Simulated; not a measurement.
# LiPdRu: one candidate of a structure search, part 2 of 2

The task: take a trial cell of LiPdRu to zero force and stress.

DFT PBE, scalar-relativistic, plane waves, PAW. Earlier steps stand in the parts before.

### 4 Spin check on a coarse mesh

The input, input.yaml:

```yaml
crystal:
  lattice:
    - [3.2643777048, 0.0, 0.0]
    - [0.0, 3.2643777048, 0.0]
    - [0.0, 0.0, 4.8259156806]
  atoms:
    - { symbol: Li, position: [0.5, 0.5, 0.5] }
    - { symbol: Ru, position: [0.0, 0.0, 0.5], spin: 1.0 }
    - { symbol: Pd, position: [0.0, 0.0, 0.0], spin: 1.0 }
basis:
  ecutwfc: 420
kpoints:
  mp_grid: { grid: [6, 6, 4] }
hamiltonian:
  xc: pbe
scf:
  occupations: { method: gaussian, width: 0.1 }
  lower_state_search: "off"
output:
  forces: true
  stress: true
  eigenvalues: true
  populations: true
magnetization:
  spin_polarized: true
```

Launch:

```sh
> dft run input.yaml --threads 1 --pin off --max-ram 2048MiB --backend cpu --events-out ev --progress --plain --runs-dir out
```

Output, cut to the lines that bear on the results:

```text
[...]
SCF converged after 16 iterations
Magnetization: 1.2540 μB (19.1270 up, 17.8730 down)
Absolute magnetization: 1.2754 μB (∫|ρ↑−ρ↓|, with the PAW one-centre terms)
Spin contamination: 0.0095 ħ² per cell (⟨S²⟩ above its minimum at these occupations)
Per-site moments (μB) at R_I (Å): [(0.013165056271489386, 0.9521587397100314), (0.7396682241817719, 0.9521587397100314), (0.2734255858723569, 0.99534510912375)]
Free energy (F): -13052.818380 eV
[...]
E sigma→0 (E₀):  -13052.809264 eV
Entropy (-TS):   -0.018232 eV (-6.077 meV/atom)
Fermi energy:    11.345024 eV
[...]
--- Forces (eV/Å), atoms counted from 1 ---
  atom   1  Li     0.00000000     0.00000000     0.00000000
  atom   2  Ru    -0.00000000     0.00000000     0.00000000
  atom   3  Pd    -0.00000000     0.00000000     0.00000000
[...]
--- Stress (GPa, compression-positive) ---
        0.415338       0.000000       0.000000
        0.000000       0.415338       0.000000
        0.000000       0.000000       2.188425
  P = ⅓ Tr σ = 1.0064 GPa (10.064 kbar)
--- Band table (eV; the first three rows and the last of 60) ---
  k-point 0 ↑: bands = ["-73.1969", "-60.8043", "-39.4663", "-38.6619", "-38.6619", "-33.4523", "-31.2083", "-30.6700", "-30.6700", "5.7239", "6.8885", "7.8841", "7.8841", "8.0273", "9.2696", "9.7582", "9.7598", "11.1602", "11.7086", "11.7086", "12.2376", "18.4182", "18.7363", "18.7363"]
[...]
--- Löwdin populations: 3 sites ---
  site symbol       q [e]    m [muB]
     0     Li      2.6591     0.0178
     1     Ru     16.6292     0.9848
     2     Pd     17.2012     0.2441
  spilling = 0.013798 (of n_electrons = 37.000000)
```

It took 6.9 s on 1 thread of Intel Xeon Platinum 8488C (Sapphire Rapids), shared host; peak memory 0.39 GiB.

Per atom:

| atom | moment in the atom's sphere (μB) | Löwdin electrons |
| --- | --- | --- |
| Li1 | 0.01 | 2.66 |
| Ru2 | 0.74 | 16.63 |
| Pd3 | 0.27 | 17.20 |

The Löwdin counts miss 0.51 of the 37 electrons, which the atomic orbitals do not span, so they are no charges.

The same cell is solved with trial moments on Pd and Ru. The largest site moment that stays is 0.74 μB and the cell's total 1.25 μB. The workflow keeps spin only above 0.25 μB on a site, so spin is kept from here on.

### 5 Final relaxation

The end of the coarse run is made exact in the group found at a tolerance of 0.06 Å and reduced to its primitive cell.

The input, input.yaml:

```yaml
crystal:
  lattice:
    - [3.2643777048, 0.0, 0.0]
    - [0.0, 3.2643777048, 0.0]
    - [0.0, 0.0, 4.8259156806]
  atoms:
    - { symbol: Li, position: [0.5, 0.5, 0.5] }
    - { symbol: Ru, position: [0.0, 0.0, 0.5], spin: 0.81 }
    - { symbol: Pd, position: [0.0, 0.0, 0.0], spin: 0.3 }
basis:
  ecutwfc: 420
kpoints:
  mp_grid: { grid: [14, 14, 10] }
hamiltonian:
  xc: pbe
scf:
  occupations: { method: gaussian, width: 0.1 }
output:
  forces: true
  stress: true
  eigenvalues: true
  populations: true
magnetization:
  spin_polarized: true
relax:
  adjacent_minimum: "off"
  f_tol: 0.01
  max_steps: 80
  cell: { stress_tol: 0.05 }
```

Launch:

```sh
> dft run input.yaml --threads 1 --pin off --max-ram 2048MiB --backend cpu --events-out ev --progress --plain --runs-dir out
```

Output, cut to the lines that bear on the results:

```text
Warning: RAYON_NUM_THREADS=1 ignored (pool sized by the plan → 1); use --threads N
[...]
Pseudopotentials: kind: paw
Pseudopotential: Li, paw, valence charge 3, recommended cutoff 420 eV (normal), Li.paw
Pseudopotential: Ru, paw, valence charge 16, recommended cutoff 420 eV (normal), Ru.paw
Pseudopotential: Pd, paw, valence charge 18, recommended cutoff 420 eV (normal), Pd.paw
Functional definition: PBE
[...]
Crystal: 3 atoms, lattice volume = 51.426 Å³
Basis set: ecut = 420 eV, 1025 PW (Γ), exchange–correlation on 48×48×72 points (8 copies of the dense FFT grid, shifted against one another)
Bands: 24, of which v1, the nominal top of the filled ones, is band 19 counted from 1 (18 counted from 0)
Symmetry: 16 space group operations
Space group: P4/mmm (ITA 123), of the structure as read, at distance tolerance 3.7e-5 Å
Magnetic group: BNS 123.339 (UNI 999), of the structure as read, at distance tolerance 3.7e-5 Å
k-points: 216 of 1960
[...]
Starting moments: Σ|m| = 1.11 μB on 2 of 3 sites
[...]
WARN: the starting moments were not kept: the SCF closed with an absolute magnetisation of 8.6e-7 μB, where they sum to 1.11 μB in size (2 sites). That is at most 0.1 of that sum. Measured as dr2_m measures the in/out step, that magnetisation stands 2.5e-13 eV from none, at or under the [...]
  atom   3  Pd     0.00000000     0.00000000     0.00000000
[...]
--- Stress (GPa, compression-positive) ---
        0.023144       0.000000       0.000000
        0.000000       0.023144      -0.000000
        0.000000      -0.000000       0.015316
  P = ⅓ Tr σ = 0.0205 GPa (0.205 kbar)
--- Band table (eV; the first three rows and the last of 432) ---
[... band rows left out ...]
[...]
--- Relaxed structure (3 steps of the walk, 3 accepted, 1 SCFs on fresh bases) ---
  F+E_penalty+E_count = -13052.89259433 eV   max|allowed force component| = 5.631e-28 eV/Å   (the final SCF, on the basis selected at the relaxed cell)
  cell:  # Å, volume = 51.3778 Å³
    - [3.269755039491456, 0.0, 0.0]
    - [0.0, 3.269755039491456, 0.0]
    - [0.0, 0.0, 4.805572529354308]
  atoms:
    - { symbol: Li, position: [0.5, 0.5, 0.5000000000000001] }
    - { symbol: Ru, position: [1.3923771187678747e-37, -2.0645591761040903e-37, 0.5000000000000001] }
    - { symbol: Pd, position: [9.890678843661456e-37, -4.801300409544395e-38, 0.0] }
--- Löwdin populations: 3 sites ---
  site symbol       q [e]    m [muB]
     0     Li      2.6736     0.0000
     1     Ru     16.6437    -0.0000
     2     Pd     17.1784    -0.0000
  spilling = 0.013630 (of n_electrons = 37.000000)
```

It took 2.3 min on 1 thread of Intel Xeon Platinum 8488C (Sapphire Rapids), shared host; peak memory 0.69 GiB.

The steps of the relaxation:

```csv
step,energy from step 1 (eV/cell),largest force component (eV/Å),pressure (GPa),volume (Å³)
1,0.0000,0.0000,-0.36,51.43
2,-0.0010,0.0000,0.07,51.29
3,-0.0010,0.0000,0.02,51.38
4,-0.0010,0.0000,0.02,51.38
```

Step 1 is the start. Step 4 repeats the geometry before it on a plane-wave basis chosen anew for that cell, so its energy need not be comparable with the rows above.

|  | before | after | change |
| --- | --- | --- | --- |
| a (Å) | 3.264 | 3.270 | +0.2 % |
| b (Å) | 3.264 | 3.270 | +0.2 % |
| c (Å) | 4.826 | 4.806 | -0.4 % |
| volume (Å³/atom) | 17.14 | 17.13 | -0.1 % |
| shortest distance (Å) | 2.308 | 2.312 | +0.2 % |
| space group (0.01 Å) | P4/mmm | P4/mmm | same |

Forces and stress were held to the start's 16 operations: a distortion of lower symmetry was not tested.

By site:

```
atom  Löwdin electrons
 Li1              2.67
 Ru2             16.64
 Pd3             17.18
```

The Löwdin counts miss 0.50 of the 37 electrons, which the atomic orbitals do not span, so they are no charges.

### 6 A further run, with the input changed

The input, input.yaml:

```yaml
crystal:
  lattice:
    - [3.2697550395, 0.0, 0.0]
    - [0.0, 3.2697550395, 0.0]
    - [0.0, 0.0, 4.8055725294]
  atoms:
    - { symbol: Li, position: [0.5, 0.5, 0.5] }
    - { symbol: Ru, position: [0.0, 0.0, 0.5], spin: 0.81 }
    - { symbol: Pd, position: [0.0, 0.0, 0.0], spin: 0.3 }
basis:
  ecutwfc: 420
kpoints:
  mp_grid: { grid: [1, 1, 1] }
hamiltonian:
  xc: pbe
scf:
  occupations: { method: gaussian, width: 0.1 }
  max_iter: 60
output:
  forces: true
  eigenvalues: true
  stress: true
magnetization:
  spin_polarized: true
```

Launch:

```sh
> dft run input.yaml --threads 1 --pin off --max-ram 2048MiB --backend cpu --events-out ev --progress --plain --runs-dir out
```

Output, cut to the lines that bear on the results:

```text
Warning: RAYON_NUM_THREADS=1 ignored (pool sized by the plan → 1); use --threads N
[...]
Pseudopotentials: kind: paw
Pseudopotential: Li, paw, valence charge 3, recommended cutoff 420 eV (normal), Li.paw
Pseudopotential: Ru, paw, valence charge 16, recommended cutoff 420 eV (normal), Ru.paw
Pseudopotential: Pd, paw, valence charge 18, recommended cutoff 420 eV (normal), Pd.paw
Functional definition: PBE
[...]
Crystal: 3 atoms, lattice volume = 51.378 Å³
Basis set: ecut = 420 eV, 1025 PW (Γ), exchange–correlation on 48×48×72 points (8 copies of the dense FFT grid, shifted against one another)
Bands: 24, of which v1, the nominal top of the filled ones, is band 19 counted from 1 (18 counted from 0)
Symmetry: 16 space group operations
Space group: P4/mmm (ITA 123), of the structure as read, at distance tolerance 3.7e-5 Å
[...]
SCF converged after 26 iterations
Magnetization: 3.0000 μB (20.0000 up, 17.0000 down)
Absolute magnetization: 3.1180 μB (∫|ρ↑−ρ↓|, with the PAW one-centre terms)
Spin contamination: 0.0044 ħ² per cell (⟨S²⟩ above its minimum at these occupations)
Per-site moments (μB) at R_I (Å): [(0.025326730629291954, 0.9537272090153517), (1.9520445807632747, 0.9537272090153517), (0.6873877645160907, 0.9911493341887501)]
Free energy (F): -13057.445746 eV
[...]
E sigma→0 (E₀):  -13057.445746 eV
Entropy (-TS):   -0.000001 eV (-0.000 meV/atom)
Fermi energy:    11.982586 eV
[...]
--- Forces (eV/Å), atoms counted from 1 ---
  atom   1  Li    -0.00000000    -0.00000000     0.00000000
  atom   2  Ru     0.00000000     0.00000000     0.00000000
  atom   3  Pd     0.00000000    -0.00000000     0.00000000
[...]
--- Stress (GPa, compression-positive) ---
        3.046022      -0.000000       0.000000
       -0.000000       3.046022      -0.000000
        0.000000      -0.000000       0.874817
  P = ⅓ Tr σ = 2.3223 GPa (23.223 kbar)
--- Band table (eV) ---
[... band rows left out ...]
[...]
```

It took 2.5 s on 1 thread of Intel Xeon Platinum 8488C (Sapphire Rapids), shared host; peak memory 0.32 GiB.

### 7 Checking the result

The run converged and reported no error, with warnings (stability check not made). Convergence says nothing about whether the input makes sense.

The suspect setting: kpoints.mp_grid.grid is [1, 1, 1]. Band dispersion is ignored when only one k-point is used.

The way back: set kpoints.mp_grid.grid to [14, 14, 10].

| run | ending | energy change | pressure (GPa) | gap (eV) | abs. moment (μB) | force (eV/Å) | cycles | time |
| --- | --- | --- | --- | --- | --- | --- | --- | --- |
| step 5 | converged | 0 | 0.0 | 0.00 | 0.00 | 0.00 | - | 2.3 min |
| altered | converged | -1.52 eV/atom | 2.3 | 0.67 | 3.12 | 0.00 | 26 | 2.5 s |

Changing the k-point mesh moves the energy by -1.52 eV/atom, and the pressure goes from 0.0 to 2.3 GPa, a gap of 0.67 eV opens on the mesh and the absolute moment goes from 0.00 to 3.12 μB. Sampling errors of the energy have no fixed sign. The moments differ too, so a change of magnetic state is mixed in. A gap read on a mesh depends on which points the mesh holds, and a coarse mesh shifts the density too.

### 8 Summary of results

The summary covers parts 1 to 2. Changes of volume or cell count from the first structure of part 1.

| quantity | value |
| --- | --- |
| symmetry at the end (tolerance 0.05 Å) | space group P4/mmm (No. 123) |
| conventional cell | a = 3.270 Å, b = 3.270 Å, c = 4.806 Å, α = 90.00°, β = 90.00°, γ = 90.00° |
| volume | 17.13 Å³/atom |
| energy over the elements | +1.11 eV/atom |
| gap on the mesh | none (metal) |

The space group P4/mmm (No. 123) is kept, and the volume per atom grows by 10.2 % from the first guess. With a positive formation energy it can't be a ground state. No finished test with a distortion of lower symmetry is shown, so the end may be a saddle point. Other magnetic orders were not searched.
